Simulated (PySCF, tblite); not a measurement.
# C₄H₁₂GeSi: geometry, infrared bands and NMR shifts

Aim: predict the infrared bands and NMR shifts of C₄H₁₂GeSi (`[SiH3][GeH2][CH]1CCC1`).

The runs use tblite 0.8.0 and PySCF 2.14.0, with density-fitted response routines of our own; the level of theory stands in each step. All values are computed, except where a source is named. Atoms count from 0, in the outputs and in this text.

### 1 The starting structure

18 atoms, charge 0, multiplicity 1; geometry from: force field or distance geometry start.

Bonds of the start (Å): Si0–Ge1 2.32, Ge1–C2 1.94, C2–C3 1.54, C3–C4 1.53, C4–C5 1.52, C5–C2 1.53, Si0–H6 1.46, Si0–H7 1.48, Si0–H8 1.47, Ge1–H9 1.56, Ge1–H10 1.54, C2–H11 1.12, C3–H12 1.10, C3–H13 1.11, C4–H14 1.12, C4–H15 1.12, C5–H16 1.12, C5–H17 1.11.

### 2 Relaxing the molecule with GFN2-xTB

The job: settings as JSON, then the geometry in Å.

```
{"job": {"kind": "relax", "xc": "GFN2-xTB", "basis": "xTB"}, "charge": 0, "multiplicity": 1}
Si     1.990600     0.300200     1.457700
Ge     1.353700    -1.066600    -0.308800
C     -0.442500    -0.651100    -0.917900
C     -0.663700     0.844600    -1.204800
C     -1.680300     0.897600    -0.056900
C     -1.482500    -0.586300     0.202200
H      3.342700    -0.043300     1.890600
H      1.956900     1.710100     1.022400
H      1.049500     0.119700     2.577900
H      1.395400    -2.548100     0.175900
H      2.351300    -0.881200    -1.472500
H     -0.785400    -1.293800    -1.764400
H     -1.132700     1.021000    -2.179800
H      0.233500     1.469900    -1.004300
H     -2.708700     1.143000    -0.420200
H     -1.338300     1.536200     0.793300
H     -1.058900    -0.778000     1.219400
H     -2.389400    -1.187600    -0.021500
```

Run with:

```sh
$ OMP_NUM_THREADS=1 python probes_run.py task.json out
```

The driver reads the jobs from task.json and runs them one after another.

Output:

```text
step      E/eV     max force
  0    -498.16731    1.139
  1    -498.25924    0.566
  2    -498.30962    0.458
  3    -498.33914    0.383
  4    -498.35728    0.305
  5    -498.37159    0.254
  6    -498.38087    0.262
  7    -498.38702    0.234
  8    -498.39160    0.139
  9    -498.39500    0.149
 10    -498.39760    0.137
 11    -498.39979    0.157
 12    -498.40180    0.134
 13    -498.40333    0.101
 14    -498.40421    0.060
 15    -498.40473    0.050
 16    -498.40516    0.040
 17    -498.40555    0.050
 18    -498.40588    0.045
 19    -498.40620    0.045
 20    -498.40657    0.057
 21    -498.40699    0.055
 22    -498.40737    0.048
 23    -498.40767    0.052
 24    -498.40794    0.041
 25    -498.40824    0.048
 26    -498.40856    0.049
 27    -498.40888    0.059
 28    -498.40918    0.061
 29    -498.40947    0.045
 30    -498.40972    0.044
 31    -498.40993    0.039
 32    -498.41014    0.044
 33    -498.41040    0.043
 34    -498.41073    0.044
 35    -498.41113    0.053
 36    -498.41157    0.065
 37    -498.41210    0.088
 38    -498.41279    0.091
 39    -498.41356    0.069
 40    -498.41417    0.047
 41    -498.41456    0.054
 42    -498.41491    0.072
 43    -498.41533    0.067
 44    -498.41577    0.068
 45    -498.41614    0.065
 46    -498.41642    0.045
 47    -498.41666    0.052
 48    -498.41685    0.043
 49    -498.41700    0.032
 50    -498.41717    0.036
 51    -498.41737    0.047
 52    -498.41762    0.047
 53    -498.41783    0.033
 54    -498.41797    0.024
 55    -498.41804    0.016
 56    -498.41810    0.018
 57    -498.41817    0.023
 58    -498.41827    0.032
 59    -498.41846    0.043
 60    -498.41887    0.055
 61    -498.41978    0.081
 62    -498.42110    0.095
 63    -498.42255    0.083
 64    -498.42302    0.083
 65    -498.42371    0.059
 66    -498.42402    0.050
 67    -498.42510    0.049
 68    -498.42585    0.067
 69    -498.42650    0.068
 70    -498.42693    0.045
 71    -498.42726    0.036
 72    -498.42744    0.032
 73    -498.42752    0.024
 74    -498.42758    0.013
 75    -498.42762    0.013
 76    -498.42767    0.020
 77    -498.42773    0.021
 78    -498.42776    0.012
 79    -498.42779    0.010
```

Along the way: (not every step is listed)

| step | energy from step 0 (eV) | largest force (eV/Å) |
| --- | --- | --- |
| 0 | 0.0000 | 1.1394 |
| 1 | -0.0919 | 0.5660 |
| 2 | -0.1423 | 0.4582 |
| 3 | -0.1718 | 0.3835 |
| 4 | -0.1900 | 0.3048 |
| 5 | -0.2043 | 0.2537 |
| 6 | -0.2136 | 0.2618 |
| 7 | -0.2197 | 0.2342 |
| 8 | -0.2243 | 0.1392 |
| 14 | -0.2369 | 0.0599 |
| 20 | -0.2393 | 0.0567 |
| 26 | -0.2413 | 0.0487 |
| 32 | -0.2428 | 0.0438 |
| 38 | -0.2455 | 0.0906 |
| 44 | -0.2485 | 0.0677 |
| 50 | -0.2499 | 0.0363 |
| 56 | -0.2508 | 0.0182 |
| 62 | -0.2538 | 0.0947 |
| 68 | -0.2585 | 0.0671 |
| 74 | -0.2603 | 0.0128 |
| 75 | -0.2603 | 0.0133 |
| 76 | -0.2604 | 0.0202 |
| 77 | -0.2604 | 0.0215 |
| 78 | -0.2604 | 0.0116 |
| 79 | -0.2605 | 0.0099 |

Close pairs (by a distance rule), those that changed most:

| bond | before (Å) | after (Å) | change (Å) |
| --- | --- | --- | --- |
| Ge1–C2 | 1.942 | 1.989 | +0.047 |
| Ge1–H9 | 1.559 | 1.516 | -0.044 |
| C4–H14 | 1.118 | 1.089 | -0.029 |
| Ge1–H10 | 1.544 | 1.516 | -0.028 |
| C4–H15 | 1.117 | 1.090 | -0.027 |
| C5–H16 | 1.118 | 1.092 | -0.027 |
| C2–H11 | 1.117 | 1.092 | -0.025 |
| C5–H17 | 1.111 | 1.090 | -0.021 |

The end geometry stands in the next job.

### 3 Harmonic vibrations with GFN2-xTB

The job: settings as JSON, then the geometry in Å.

```
{"job": {"kind": "ir", "xc": "GFN2-xTB", "basis": "xTB"}, "charge": 0, "multiplicity": 1}
Si     1.977439     0.380225     1.530730
Ge     1.363909    -1.017343    -0.244466
C     -0.459736    -0.687375    -0.966227
C     -0.735037     0.791777    -1.282339
C     -1.530247     0.898343     0.023411
C     -1.546469    -0.631156     0.119897
H      3.326610     0.072010     2.002996
H      1.946826     1.785975     1.121096
H      1.052605     0.217695     2.654573
H      1.420214    -2.490885     0.106052
H      2.307655    -0.944985    -1.428147
H     -0.675224    -1.372701    -1.788151
H     -1.357321     0.930381    -2.166330
H      0.136177     1.443712    -1.366597
H     -2.500935     1.387532    -0.043504
H     -0.954296     1.358975     0.826179
H     -1.287916    -1.052847     1.093059
H     -2.493014    -1.063017    -0.203889
```

Output:

```text
mode    cm-1     km/mol
  1      43.7      0.19
  2      82.5      0.18
  3      87.8      0.02
  4     109.5      0.65
  5     185.1      1.34
  6     257.5      7.22
  7     323.8     43.54
  8     365.9      3.10
  9     462.2     26.90
 10     478.1      3.14
 11     525.5      1.49
 12     631.3     13.79
 13     640.9    567.63
 14     713.7     63.88
 15     786.9    450.00
 16     793.1    152.94
 17     794.9    132.97
 18     820.7      1.71
 19     848.3      0.23
 20     873.1    146.84
 21     992.3      6.34
 22     996.0      0.18
 23    1032.3     10.95
 24    1038.9      0.93
 25    1059.4      3.72
 26    1096.7      0.48
 27    1173.4      0.04
 28    1183.6      2.79
 29    1219.4      1.21
 30    1224.9      8.50
 31    1247.7      0.04
 32    1265.7      0.06
 33    1267.0      0.39
 34    1473.7      0.15
 35    1482.6      0.97
 36    1497.0      1.28
 37    1859.6    399.39
 38    1930.3    568.94
 39    2242.1    173.92
 40    2243.6    384.47
 41    2261.8    322.75
 42    2933.5     48.09
 43    2951.1     32.86
 44    2953.6     41.93
 45    2982.6      8.29
 46    2990.0     55.00
 47    2993.7     86.40
 48    3002.5    107.09
```

The strongest bands and the atoms that carry them (share of the mass-weighted mode):

| cm⁻¹ | km/mol | atoms |
| --- | --- | --- |
| 641 | 567.6 | H9 39 %, H10 33 % |
| 787 | 450.0 | H7 26 %, H8 25 %, H6 23 % |
| 793 | 152.9 | H8 46 %, H7 43 % |
| 1860 | 399.4 | H9 50 %, H10 49 % |
| 1930 | 568.9 | H10 49 %, H9 49 % |
| 2242 | 173.9 | H7 58 %, H8 40 % |
| 2244 | 384.5 | H8 57 %, H7 39 % |
| 2262 | 322.8 | H6 96 % |

### 4 Shielding tensors: PBE0/pcSseg-1

Same as in step 3 but for these lines:

```diff
@@ -1,2 +1,2 @@
-{"job": {"kind": "ir", "xc": "GFN2-xTB", "basis": "xTB"}, "charge": 0, "multiplicity": 1}
+{"job": {"kind": "nmr", "xc": "PBE0", "basis": "pcSseg-1"}, "charge": 0, "multiplicity": 1}
 Si     1.977439     0.380225     1.530730
```

With the program's defaults for keys left out, this is: GIAO PBE0/pcSseg-1 NMR shielding, non-relativistic, gas phase.

Output:

```text
coarse grid: 64216 points
cycle   1  E = -2525.2041348266  dE = -2.331e-01  |g| = 8.867e-01  |ddm| = 3.851e+00
cycle   2  E = -2525.1687360662  dE =  3.540e-02  |g| = 9.218e-01  |ddm| = 1.005e+00
cycle   3  E = -2525.2678085235  dE = -9.907e-02  |g| = 1.165e-01  |ddm| = 6.962e-01
cycle   4  E = -2525.2705057051  dE = -2.697e-03  |g| = 4.271e-02  |ddm| = 1.373e-01
cycle   5  E = -2525.2708978477  dE = -3.921e-04  |g| = 6.853e-03  |ddm| = 4.314e-02
cycle   6  E = -2525.2709086889  dE = -1.084e-05  |g| = 1.226e-03  |ddm| = 9.452e-03
cycle   7  E = -2525.2709090936  dE = -4.047e-07  |g| = 3.987e-04  |ddm| = 2.022e-03
final grid: 134264 points
cycle   8  E = -2525.2708750043  dE = -7.990e-08  |g| = 4.633e-04  |ddm| = 2.603e-03
cycle   9  E = -2525.2708749785  dE =  2.582e-08  |g| = 5.735e-04  |ddm| = 8.249e-04
cycle  10  E = -2525.2708750549  dE = -7.642e-08  |g| = 2.001e-05  |ddm| = 4.379e-04
cycle  11  E = -2525.2708750550  dE = -8.140e-11  |g| = 7.763e-06  |ddm| = 3.123e-05
converged SCF energy = -2525.2708750550

GIAO shielding tensors (ppm)
atom      isotropic    diamagn.    paramagn.     s11        s22        s33       span
  0 Si     469.263     879.490    -410.226    459.634    470.908    477.248     17.613
  1 Ge    1578.802    2756.970   -1178.168   1516.054   1517.942   1702.409    186.355
  2 C      165.266     251.974     -86.708    155.657    162.765    177.375     21.717
  3 C      160.765     249.876     -89.111    146.851    156.903    178.542     31.691
  4 C      165.993     250.311     -84.318    151.754    165.952    180.274     28.520
  5 C      160.734     249.844     -89.109    146.694    157.003    178.506     31.812
  6 H       28.150      27.933       0.217     24.104     25.430     34.917     10.813
  7 H       28.016      28.460      -0.444     24.099     26.266     33.683      9.583
  8 H       28.014      28.469      -0.456     24.098     26.274     33.669      9.571
  9 H       28.033      29.901      -1.868     21.146     22.776     40.176     19.030
 10 H       28.027      29.892      -1.865     21.131     22.772     40.180     19.049
 11 H       29.383      32.706      -3.323     24.197     28.676     35.277     11.081
 12 H       29.149      30.933      -1.784     25.848     26.513     35.086      9.238
 13 H       29.892      31.592      -1.699     25.320     29.122     35.236      9.917
 14 H       29.658      29.981      -0.323     25.655     26.318     37.002     11.347
 15 H       29.612      31.483      -1.870     25.467     30.126     33.244      7.777
 16 H       29.888      31.580      -1.691     25.318     29.115     35.233      9.915
 17 H       29.148      30.933      -1.786     25.852     26.512     35.079      9.227
```

It took 1.7 min on 1 thread of Intel Xeon at 2.50GHz, shared host; peak memory 0.81 GiB.

Shifts follow as δ = σ(reference) − σ, with reference shieldings (ppm) from runs at the same level and on the same kind of geometry: ¹H TMS 31.72, ¹³C TMS 186.9, ²⁹Si TMS 349.2, ⁷³Ge GeMe4 1331. The references are single molecules in the gas phase. Atoms listed in one row are averaged.

| atoms | environment | σ (ppm) | δ (ppm) |
| --- | --- | --- | --- |
| C3, C5 | sp3 CH2 in a ring | 160.7 | 26.2 |
| C2 | sp3 CH bonded to Ge | 165.3 | 21.7 |
| C4 | sp3 CH2 in a ring | 166.0 | 20.9 |
| H9, H10 | hydrogen on a germanium bonded to C, Si | 28.03 | 3.69 |
| H6, H7, H8 | hydrogen on a silicon bonded to Ge | 28.06 | 3.66 |
| H12, H17 | hydrogen on an sp3 CH2 in a ring | 29.15 | 2.57 |
| H11 | hydrogen on an sp3 CH bonded to Ge | 29.38 | 2.33 |
| H15 | hydrogen on an sp3 CH2 in a ring | 29.61 | 2.10 |
| H14 | hydrogen on an sp3 CH2 in a ring | 29.66 | 2.06 |
| H13, H16 | hydrogen on an sp3 CH2 in a ring | 29.89 | 1.83 |
| Si0 | silicon bonded to Ge, 3 H | 469.3 | -120.1 |
| Ge1 | germanium bonded to C, Si, 2 H | 1579 | -248 |

Charges from the same density, by scheme (e):

| atoms | Mulliken | IAO | Hirshfeld | ESP fit |
| --- | --- | --- | --- | --- |
| Si0 | 0.33 | 0.30 | 0.22 | 0.25 |
| Ge1 | 0.05 | 0.32 | 0.23 | 0.13 |
| C2 | -0.55 | -0.32 | -0.10 | 0.09 |
| C3, C5 | -0.15 | -0.26 | -0.08 | -0.34 |
| C4 | -0.24 | -0.26 | -0.07 | 0.16 |

Mayer bond orders: Si0–Ge1 0.91, Ge1–C2 0.88, C2–C3 0.98, C3–C4 1.03, C4–C5 1.03, C5–C2 0.98.

Ring of atoms C2, C3, C4, C5: NICS(0) 1.1, NICS(1) 0.1, NICS(1)zz 2.5 ppm (means of both faces).

### 5 Summary of results

```
                                                               quantity                                         value
                              strongest single infrared mode (GFN2-xTB)                         1930 cm⁻¹, 569 km/mol
                                           zero-point energy (GFN2-xTB)                                 86.4 kcal/mol
¹³C shifts against TMS (PBE0/pcSseg-1, means over atoms taken as alike)                          26.2, 21.7, 20.9 ppm
 ¹H shifts against TMS (PBE0/pcSseg-1, means over atoms taken as alike)  3.69, 3.66, 2.57, 2.33, 2.10, 2.06, 1.83 ppm
                                ²⁹Si shifts against TMS (PBE0/pcSseg-1)                                    -120.1 ppm
                              ⁷³Ge shifts against GeMe4 (PBE0/pcSseg-1)                                      -248 ppm
```

**Reading.** The optimisation took 79 steps and gained 0.260 eV; among the close pairs (by a distance rule), Ge1–C2 changed most, from 1.942 to 1.989 Å. No mode is imaginary among the 48: a minimum at this level. The strongest single mode, at 1930 cm⁻¹, moves mainly H10 and H9. Unscaled tight-binding wavenumbers are off by several per cent, some by more. Its intensities can rank the bands wrongly. At PBE0/pcSseg-1: The largest span, 186 ppm, is at Ge1, where the paramagnetic term is -1178 ppm. Spin-orbit coupling is left out, which matters for shieldings and couplings at and beside the heavy atoms.
